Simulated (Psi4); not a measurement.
# SiHBrO (SMILES O[Si]Br): CAM-B3LYP/aug-cc-pVDZ, part 2 of 2

Psi4 1.11.

## (3) The doublet cation, same level

brhosi.inp

```
memory 1600 MB

molecule {
  1 2
  O     -0.885200     0.465100    -0.454500
  Si    -0.590500    -0.799600     0.539800
  Br     1.692600    -0.725200     0.691600
  H     -0.161400     0.999400    -0.797200
  symmetry c1
}

set globals {
  basis                aug-cc-pVDZ
  reference            uks
  puream               true
  e_convergence        1e-09
  d_convergence        1e-08
  scf_type             pk
  dft_radial_points    99
  dft_spherical_points 590
  maxiter              200
}

gradient("cam-b3lyp")
print_variables()
```

Command:

```sh
$ psi4 -i brhosi.inp -o brhosi.out -n 1
```

brhosi.out:

```text
Psi4 1.11 release

gradient() will perform analytic gradient computation.

   => Loading Basis Set <=

    Name: AUG-CC-PVDZ
    Role: ORBITAL
    Keyword: BASIS

         ---------------------------------------------------------
                                   SCF
                              UKS Reference
                        1 Threads,   1525 MiB Core
         ---------------------------------------------------------

  ==> Geometry <==

    Molecular point group: c1
    Full point group: C1

    Geometry (in Angstrom), charge = 1, multiplicity = 2:

       Center              X                  Y                   Z               Mass
    ------------   -----------------  -----------------  -----------------  -----------------
         O           -1.714393680139     1.039406861961    -0.951753696867    15.994914619570
         SI          -1.419693680139    -0.225293138039     0.042546303133    27.976926534650
         BR           0.863406319861    -0.150893138039     0.194346303133    78.918337600000
         H           -0.990593680139     1.573706861961    -1.294453696867     1.007825032230

  Running in c1 symmetry.

  Rotational constants: A =      0.69244  B =      0.09310  C =      0.08206 [cm^-1]
  Rotational constants: A =  20758.75868  B =   2790.96600  C =   2460.19818 [MHz]
  Nuclear repulsion =  211.840014137076139

  Charge       = 1
  Multiplicity = 2
  Electrons    = 57
  Nalpha       = 29
  Nbeta        = 28

  ==> Algorithm <==

  SCF Algorithm Type is PK.
  DIIS enabled.
  MOM disabled.
  Fractional occupation disabled.
  Guess Type is SAD.
  Energy threshold   = 1.00e-09
  Density threshold  = 1.00e-08
  Integral threshold = 1.00e-12

  ==> Primary Basis <==

  Basis Set: AUG-CC-PVDZ
    Blend: AUG-CC-PVDZ
    Number of shells: 39
    Number of basis functions: 95
    Number of Cartesian functions: 102
    Spherical Harmonics?: true
    Max angular momentum: 2

  ==> DFT Potential <==

   => LibXC <=

    Version 7.1.2

   => Composite Functional: CAM-B3LYP <=

    CAM-B3LYP Hyb-GGA Exchange-Correlation Functional

    Deriv               =              1
    GGA                 =           TRUE
    Meta                =          FALSE

    Exchange Hybrid     =           TRUE
    MP2 Hybrid          =          FALSE

   => Exchange Functionals <=

    0.3500         Becke 88 [omega = 0.3300]
    0.4600   Short-range recipe for B88 functional - erf [omega = 0.3300]

   => Exact (HF) Exchange <=

    0.4600            HF,LR [omega = 0.3300]
    0.1900               HF

   => Correlation Functionals <=

    0.1900   Vosko, Wilk & Nusair (VWN5)
    0.8100   Lee, Yang & Parr

   => LibXC Density Thresholds  <==

    XC_HYB_GGA_XC_CAM_B3LYP:  1.00E-14

   => Molecular Quadrature <=

    Radial Scheme          =       TREUTLER
    Pruning Scheme         =           NONE
    Nuclear Scheme         =       TREUTLER

    Blocking Scheme        =         OCTREE
    BS radius alpha        =              1
    Pruning alpha          =              1
    Radial Points          =             99
    Spherical Points       =            590
    Total Points           =         227051
    Total Blocks           =           1765
    Max Points             =            256
    Max Functions          =             95
    Weights Tolerance      =       1.00E-15

  ==> Integral Setup <==

  Using in-core PK algorithm.
   Calculation information:
      Number of atoms:                   4
      Number of AO shells:              39
      Number of primitives:            178
      Number of atomic orbitals:       102
      Number of basis functions:        95

      Integral cutoff                 1.00e-12
      Number of threads:                 1

  Performing in-core PK
  Using 31197240 doubles for integral storage.
  We computed 303257 shell quartets total.
  Whereas there are 304590 unique shell quartets.

  Computing range-separated integrals for PK
  We computed 303257 wK shell quartets total.
  Whereas there are 304590 wK unique shell quartets.

  ==> DiskJK: Disk-Based J/K Matrices <==

    J tasked:                  Yes
    K tasked:                  Yes
    wK tasked:                 Yes
    Omega:               3.300E-01
    Memory [MiB]:              621
    Schwarz Cutoff:          1E-12

  Cached 50.0% of DFT collocation blocks in 0.279 [GiB].

  Minimum eigenvalue in the overlap matrix is 9.8223094401E-04.
  Reciprocal condition number of the overlap matrix is 1.4908364470E-04.
    Using symmetric orthogonalization.

  ==> Pre-Iterations <==

  SCF Guess: Superposition of Atomic Densities via on-the-fly atomic UHF (no occupation information).

   -------------------------
    Irrep   Nso     Nmo
   -------------------------
     A         95      95
   -------------------------
    Total      95      95
   -------------------------

  ==> Iterations <==

                        Total Energy        Delta E     RMS |[F,P]|

   @UKS iter SAD: -2937.69806982641376   -2.93770e+03   0.00000e+00
   @UKS iter   1: -2938.96141208295330   -1.26334e+00   9.32014e-03 ADIIS/DIIS
   @UKS iter   2: -2938.65403217992070    3.07380e-01   1.24141e-02 ADIIS/DIIS
   @UKS iter   3: -2939.25270119870174   -5.98669e-01   1.66675e-03 ADIIS/DIIS
   @UKS iter   4: -2939.26212580860511   -9.42461e-03   5.42361e-04 ADIIS/DIIS
   @UKS iter   5: -2939.26356512284929   -1.43931e-03   2.08208e-04 ADIIS/DIIS
   @UKS iter   6: -2939.26391533810511   -3.50215e-04   4.79010e-05 DIIS
   @UKS iter   7: -2939.26397738980768   -6.20517e-05   2.17693e-05 DIIS
   @UKS iter   8: -2939.26399596527881   -1.85755e-05   1.04137e-05 DIIS
   @UKS iter   9: -2939.26400012853219   -4.16325e-06   4.57142e-06 DIIS
   @UKS iter  10: -2939.26400112199644   -9.93464e-07   2.11421e-06 DIIS
   @UKS iter  11: -2939.26400146482365   -3.42827e-07   1.25101e-06 DIIS
   @UKS iter  12: -2939.26400162724394   -1.62420e-07   6.93134e-07 DIIS
   @UKS iter  13: -2939.26400168946566   -6.22217e-08   2.97227e-07 DIIS
   @UKS iter  14: -2939.26400169681710   -7.35145e-09   1.31023e-07 DIIS
   @UKS iter  15: -2939.26400169724275   -4.25644e-10   2.73588e-08 DIIS
   @UKS iter  16: -2939.26400169725775   -1.50067e-11   9.28674e-09 DIIS
  Energy and wave function converged.

  ==> Post-Iterations <==

   Electrons on quadrature grid:
      Nalpha   =   28.9999999998 ; deviation = -1.542e-10
      Nbeta    =   27.9999999858 ; deviation = -1.416e-08
      Ntotal   =   56.9999999857 ; deviation = -1.432e-08

   @Spin Contamination Metric:   1.186437974E-02
   @S^2 Expected:                7.500000000E-01
   @S^2 Observed:                7.618643797E-01
   @S   Expected:                5.000000000E-01
   @S   Observed:                5.000000000E-01

    Orbital Energies [Eh]
    ---------------------

    Alpha Occupied:

       1A   -483.200892     2A    -66.597629     3A    -62.845344
       4A    -56.665247     5A    -56.660784     6A    -56.660625
       7A    -19.492831     8A     -9.036944     9A     -6.870098
      10A     -6.855496    11A     -6.855160    12A     -5.729302
      13A     -4.090184    14A     -4.089100    15A     -4.085609
      16A     -2.981422    17A     -2.977666    18A     -2.977481
      19A     -2.966307    20A     -2.966292    21A     -1.352489
      22A     -1.109971    23A     -0.896837    24A     -0.769298
      25A     -0.688175    26A     -0.681171    27A     -0.614839
      28A     -0.602711    29A     -0.598323

    Alpha Virtual:

      30A     -0.288454    31A     -0.209554    32A     -0.163275
      33A     -0.127033    34A     -0.097134    35A     -0.082764
      36A     -0.075977    37A     -0.062027    38A     -0.047968
      39A     -0.035725    40A     -0.028491    41A     -0.024138
      42A     -0.007103    43A     -0.003876    44A      0.018836
      45A      0.041660    46A      0.049022    47A      0.049409
      48A      0.065144    49A      0.094288    50A      0.124294
      51A      0.126045    52A      0.138163    53A      0.161751
      54A      0.181878    55A      0.200919    56A      0.225948
      57A      0.227502    58A      0.240153    59A      0.256331
      60A      0.315917    61A      0.350267    62A      0.357223
      63A      0.374063    64A      0.380228    65A      0.408729
      66A      0.447256    67A      0.540753    68A      0.551832
      69A      0.565970    70A      0.611297    71A      0.627576
      72A      0.673568    73A      0.748407    74A      0.778072
      75A      0.832450    76A      0.860170    77A      0.884451
      78A      0.911482    79A      0.927419    80A      0.958026
      81A      0.974084    82A      1.047910    83A      1.055112
      84A      1.163315    85A      1.239459    86A      1.672650
      87A      1.829171    88A      1.950085    89A      2.178040
      90A      2.413702    91A      3.090689    92A      3.124993
      93A      3.128722    94A      3.173488    95A      3.627310

    Beta Occupied:

       1A   -483.199797     2A    -66.594495     3A    -62.844698
       4A    -56.662855     5A    -56.660310     6A    -56.660036
       7A    -19.491568     8A     -9.035187     9A     -6.865579
      10A     -6.854687    11A     -6.854100    12A     -5.724805
      13A     -4.087101    14A     -4.084504    15A     -4.080441
      16A     -2.978108    17A     -2.975078    18A     -2.974719
      19A     -2.965677    20A     -2.965667    21A     -1.348846
      22A     -1.092346    23A     -0.881500    24A     -0.752902
      25A     -0.680229    26A     -0.665644    27A     -0.597958
      28A     -0.591911

    Beta Virtual:

      29A     -0.404682    30A     -0.268496    31A     -0.183296
      32A     -0.153381    33A     -0.124576    34A     -0.094828
      35A     -0.082972    36A     -0.072989    37A     -0.059922
      38A     -0.047166    39A     -0.032803    40A     -0.027603
      41A     -0.020260    42A     -0.005659    43A     -0.000864
      44A      0.029232    45A      0.043335    46A      0.050308
      47A      0.050322    48A      0.067045    49A      0.096790
      50A      0.128303    51A      0.130040    52A      0.140065
      53A      0.164717    54A      0.192841    55A      0.207863
      56A      0.229209    57A      0.239047    58A      0.242277
      59A      0.260821    60A      0.321831    61A      0.353426
      62A      0.374516    63A      0.380000    64A      0.394279
      65A      0.413243    66A      0.456180    67A      0.544543
      68A      0.554625    69A      0.576591    70A      0.619455
      71A      0.631549    72A      0.679711    73A      0.749480
      74A      0.782256    75A      0.837012    76A      0.867193
      77A      0.890172    78A      0.917455    79A      0.940140
      80A      0.963442    81A      0.979197    82A      1.052970
      83A      1.056306    84A      1.167179    85A      1.240764
      86A      1.675093    87A      1.832670    88A      1.954004
      89A      2.181759    90A      2.416684    91A      3.091687
      92A      3.125765    93A      3.130536    94A      3.177053
      95A      3.630737

    Final Occupation by Irrep:
              A
    DOCC [    28 ]
    SOCC [     1 ]
    NA   [    29 ]
    NB   [    28 ]

  @UKS Final Energy: -2939.26400169725775

   => Energetics <=

    Nuclear Repulsion Energy =            211.8400141370761389
    One-Electron Energy =               -4494.3350576684497355
    Two-Electron Energy =                1437.0909191653786365
    DFT Exchange-Correlation Energy =     -93.8598773312624814
    Empirical Dispersion Energy =           0.0000000000000000
    VV10 Nonlocal Energy =                  0.0000000000000000
    Total Energy =                      -2939.2640016972577541

  UHF NO Occupations:
  HONO-2 :   27  A 1.9997430
  HONO-1 :   28  A 1.9945366
  HONO-0 :   29  A 1.0000000
  LUNO+0 :   30  A 0.0054634
  LUNO+1 :   31  A 0.0002570
  LUNO+2 :   32  A 0.0001269
  LUNO+3 :   33  A 0.0000590

Computation Completed

Properties will be evaluated at   0.000000,   0.000000,   0.000000 [a0]

Properties computed using the SCF density matrix

 Multipole Moments:

 ------------------------------------------------------------------------------------
     Multipole            Electronic (a.u.)      Nuclear  (a.u.)        Total (a.u.)
 ------------------------------------------------------------------------------------

 L = 1.  Multiply by 2.5417464519 to convert [e a0] to [Debye]
 Dipole X            :          6.7290120           -8.2434265           -1.5144145
 Dipole Y            :         -2.8104657            2.7469021           -0.0635636
 Dipole Z            :          2.7649007           -2.8548365           -0.0899358
 Magnitude           :                                                    1.5184136

 ------------------------------------------------------------------------------------

	total time  =         70 seconds =       1.17 minutes

         ------------------------------------------------------------
                                   SCF GRAD
         ------------------------------------------------------------

  ==> Geometry <==

    Molecular point group: c1
    Full point group: C1

    Geometry (in Angstrom), charge = 1, multiplicity = 2:

       Center              X                  Y                   Z               Mass
    ------------   -----------------  -----------------  -----------------  -----------------
         O           -1.714393680139     1.039406861961    -0.951753696867    15.994914619570
         SI          -1.419693680139    -0.225293138039     0.042546303133    27.976926534650
         BR           0.863406319861    -0.150893138039     0.194346303133    78.918337600000
         H           -0.990593680139     1.573706861961    -1.294453696867     1.007825032230

  Nuclear repulsion =  211.840014137076139

  ==> Basis Set <==

  Basis Set: AUG-CC-PVDZ
    Blend: AUG-CC-PVDZ
    Number of shells: 39
    Number of basis functions: 95
    Number of Cartesian functions: 102
    Spherical Harmonics?: true
    Max angular momentum: 2

  ==> DirectJKGrad: Integral-Direct SCF Gradients <==

    Gradient:                    1
    J tasked:                  Yes
    K tasked:                  Yes
    wK tasked:                 Yes
    Omega:               3.300E-01
    Integrals threads:           1
    Schwarz Cutoff:          1E-12

  ==> DFT Potential <==

   => LibXC <=

    Version 7.1.2

   => Composite Functional: CAM-B3LYP <=

    CAM-B3LYP Hyb-GGA Exchange-Correlation Functional

    Deriv               =              1
    GGA                 =           TRUE
    Meta                =          FALSE

    Exchange Hybrid     =           TRUE
    MP2 Hybrid          =          FALSE

   => Exchange Functionals <=

    0.3500         Becke 88 [omega = 0.3300]
    0.4600   Short-range recipe for B88 functional - erf [omega = 0.3300]

   => Exact (HF) Exchange <=

    0.4600            HF,LR [omega = 0.3300]
    0.1900               HF

   => Correlation Functionals <=

    0.1900   Vosko, Wilk & Nusair (VWN5)
    0.8100   Lee, Yang & Parr

   => LibXC Density Thresholds  <==

    XC_HYB_GGA_XC_CAM_B3LYP:  1.00E-14

   => Molecular Quadrature <=

    Radial Scheme          =       TREUTLER
    Pruning Scheme         =           NONE
    Nuclear Scheme         =       TREUTLER

    Blocking Scheme        =         OCTREE
    BS radius alpha        =              1
    Pruning alpha          =              1
    Radial Points          =             99
    Spherical Points       =            590
    Total Points           =         227051
    Total Blocks           =           1765
    Max Points             =            256
    Max Functions          =             95
    Weights Tolerance      =       1.00E-15

  -Total Gradient:
     Atom            X                  Y                   Z
    ------   -----------------  -----------------  -----------------
       1        0.021870583895     0.017722702485    -0.011556511771
       2       -0.033752002215    -0.023998858511     0.015270163525
       3        0.016941243699     0.012074853151    -0.007686951587
       4       -0.005052313475    -0.005801554957     0.003976159918

	total time  =        146 seconds =       2.43 minutes

  Variable Map:
  ----------------------------------------------------------------------------
  "CURRENT ENERGY"              =>   -2939.264001697258
  "CURRENT REFERENCE ENERGY"    =>   -2939.264001697258
  "DD SOLVATION ENERGY"         =>       0.000000000000
  "DFT FUNCTIONAL TOTAL ENERGY" =>   -2939.264001697258
  "DFT TOTAL ENERGY"            =>   -2939.264001697258
  "DFT VV10 ENERGY"             =>       0.000000000000
  "DFT XC ENERGY"               =>     -93.859877331262
  "GRID ELECTRONS ALPHA"        =>      28.999999999846
  "GRID ELECTRONS BETA"         =>      27.999999985839
  "GRID ELECTRONS TOTAL"        =>      56.999999985685
  "NUCLEAR REPULSION ENERGY"    =>     211.840014137076
  "ONE-ELECTRON ENERGY"         =>   -4494.335057668450
  "PCM POLARIZATION ENERGY"     =>       0.000000000000
  "PE ENERGY"                   =>       0.000000000000
  "SCF ITERATION ENERGY"        =>   -2939.264001697258
  "SCF ITERATIONS"              =>      16.000000000000
  "SCF TOTAL ENERGY"            =>   -2939.264001697258
  "TWO-ELECTRON ENERGY"         =>    1437.090919165379
  "XC GRID RADIAL POINTS"       =>      99.000000000000
  "XC GRID SPHERICAL POINTS"    =>     590.000000000000
  "XC GRID TOTAL POINTS"        =>  227051.000000000000

  Array Variable Map:
  ----------------------------------------------------------------------------
  "CURRENT DIPOLE"              =>      -1.514414462933 ... -0.089935846343 1 by 3
  "CURRENT GRADIENT"            =>       0.021870583895 ... 0.003976159918 4 by 3
  "DFT TOTAL GRADIENT"          =>       0.021870583895 ... 0.003976159918 4 by 3
  "SCF DIPOLE"                  =>      -1.514414462933 ... -0.089935846343 1 by 3
  "SCF TOTAL ENERGIES"          =>   -2937.698069826414 ... -2939.264001697258 1 by 17
  "SCF TOTAL GRADIENT"          =>       0.021870583895 ... 0.003976159918 4 by 3

    Psi4 run time: 0:03:35.72
```

Wall time 3.6 min (1 thread of Intel Xeon Platinum 8259CL at 2.50GHz (Skylake/Cascade Lake), shared host); peak memory 0.96 GiB.

## (4) Results

What follows sums up all 2 parts.

At CAM-B3LYP/aug-cc-pVDZ:

```
                                          quantity           value
                      singlet SiHBrO: total energy  -2939.62880 Eh
                     singlet SiHBrO: dipole moment          0.99 D
                       singlet SiHBrO: HOMO energy        -8.87 eV
                       singlet SiHBrO: LUMO energy        -1.21 eV
                     singlet SiHBrO: HOMO–LUMO gap         7.66 eV
          singlet SiHBrO: largest force on an atom      1.298 eV/Å
                      doublet cation: total energy  -2939.26400 Eh
doublet cation: HOMO energy (highest over α and β)       -16.11 eV
 doublet cation: LUMO energy (lowest over α and β)       -11.01 eV
                              doublet cation: ⟨S²⟩           0.762
          doublet cation: largest force on an atom      2.270 eV/Å
vertical ionisation energy (to the doublet cation)        9.927 eV
```

The vertical ionisation energy comes to 9.93 eV (958 kJ/mol). The largest force (singlet SiHBrO) is 1.30 eV/Å: the shape isn't a stationary point for this species at this level. −ε(HOMO) before ionisation, 8.87 eV, is 1.06 eV below this ionisation energy.
